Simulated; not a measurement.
I need a rigid scan of one bond length of FH₅NPSi, SMILES N[SiH](F)P. Use the program, Python API. Use (for the species named): PBE, def2-SVP basis, multiplicity 1, D3BJ dispersion.

```xyz
9

N     0.0722    1.3456   -0.8406
Si    0.6690   -0.0236   -0.1846
F     1.3284   -0.8233   -1.3906
P    -0.9882   -1.1193    0.5712
H    -0.3817    1.1339   -1.7673
H    -0.7487    1.7182   -0.2733
H     1.6497    0.3202    0.8970
H    -0.3066   -2.1897    1.1380
H    -1.2055   -0.4084    1.8332
```

The script, `run_scan.py`:
```python
import logging
import sys

import dft as az
from ase import Atoms
import numpy as np

logging.basicConfig(stream=sys.stdout, format="[%(levelname)s] %(message)s")
log = logging.getLogger("run")
log.setLevel(logging.INFO)

BASIS_SET = "def2-SVP"
XC = "PBE"
VDW = "d3bj"

atoms = Atoms(["N", "Si", "F", "P", "H", "H", "H", "H", "H"], positions=[
    (0.0722, 1.3456, -0.8406),
    (0.669, -0.0236, -0.1846),
    (1.3284, -0.8233, -1.3906),
    (-0.9882, -1.1193, 0.5712),
    (-0.3817, 1.1339, -1.7673),
    (-0.7487, 1.7182, -0.2733),
    (1.6497, 0.3202, 0.897),
    (-0.3066, -2.1897, 1.138),
    (-1.2055, -0.4084, 1.8332),
])
fh5npsi = az.Crystal.molecule_from_ase(atoms)

symbols = [site.symbol for site in fh5npsi.cartesian_sites]
start = np.array([site.position_ang for site in fh5npsi.cartesian_sites])
axis = (start[2] - start[1]) / np.linalg.norm(start[2] - start[1])
moving = [2]
lengths, energies = [1.399, 1.463, 1.527, 1.59, 1.654, 1.717, 1.781, 1.876], []
for length in lengths:
    xyz = start.copy()
    xyz[moving] += (length - np.linalg.norm(start[2] - start[1])) * axis
    point = az.Crystal.molecule()
    for symbol, place in zip(symbols, xyz):
        point = point.atom(symbol, place.tolist())
    model = point.calculation()
    model = model.basis(gaussian=BASIS_SET)
    model = model.functional(XC, dispersion=VDW)
    r = model.run().report
    energies.append(r["free_energy_ev"])
    log.info(f"r = {length:6.3f} A  E = {energies[-1]:.5f} eV  <S^2> = {abs(r['mean_field']['state']['spin_squared']):.3f}")

fit = np.polynomial.Polynomial.fit(lengths, np.array(energies) - min(energies), 4).convert()
roots = [r.real for r in fit.deriv().roots() if abs(r.imag) < 1e-9 and fit.deriv(2)(r.real) > 0]
r_e = min(roots, key=lambda r: abs(r - lengths[int(np.argmin(energies))]))
log.info(f"minimum of the fit at {r_e:.4f} A, force constant {fit.deriv(2)(r_e):.2f} eV/A^2")
```

```console
$ python run_scan.py
[INFO] r =  1.399 A  E = -21433.43107 eV  <S^2> = 0.000
[INFO] r =  1.463 A  E = -21434.19529 eV  <S^2> = 0.000
[INFO] r =  1.527 A  E = -21434.63650 eV  <S^2> = 0.000
[INFO] r =  1.590 A  E = -21434.84188 eV  <S^2> = 0.000
[INFO] r =  1.654 A  E = -21434.88237 eV  <S^2> = 0.000
[INFO] r =  1.717 A  E = -21434.80358 eV  <S^2> = 0.000
[INFO] r =  1.781 A  E = -21434.63857 eV  <S^2> = 0.000
[INFO] r =  1.876 A  E = -21434.29153 eV  <S^2> = 0.000
[INFO] minimum of the fit at 1.6391 A, force constant 31.55 eV/A^2
```

Caveats:
- Total energies depend on the basis set; only differences at equal settings carry meaning.
- The rest of the molecule is held rigid at a force-field or estimated start geometry, and the basis set is modest; single-reference methods fail as a bond breaks.
- The orbitals are restricted, so S² is zero by construction.
- Finished in 17 s on 1 thread of Arm Neoverse V1 (shared host), peak memory 0.19 GiB.
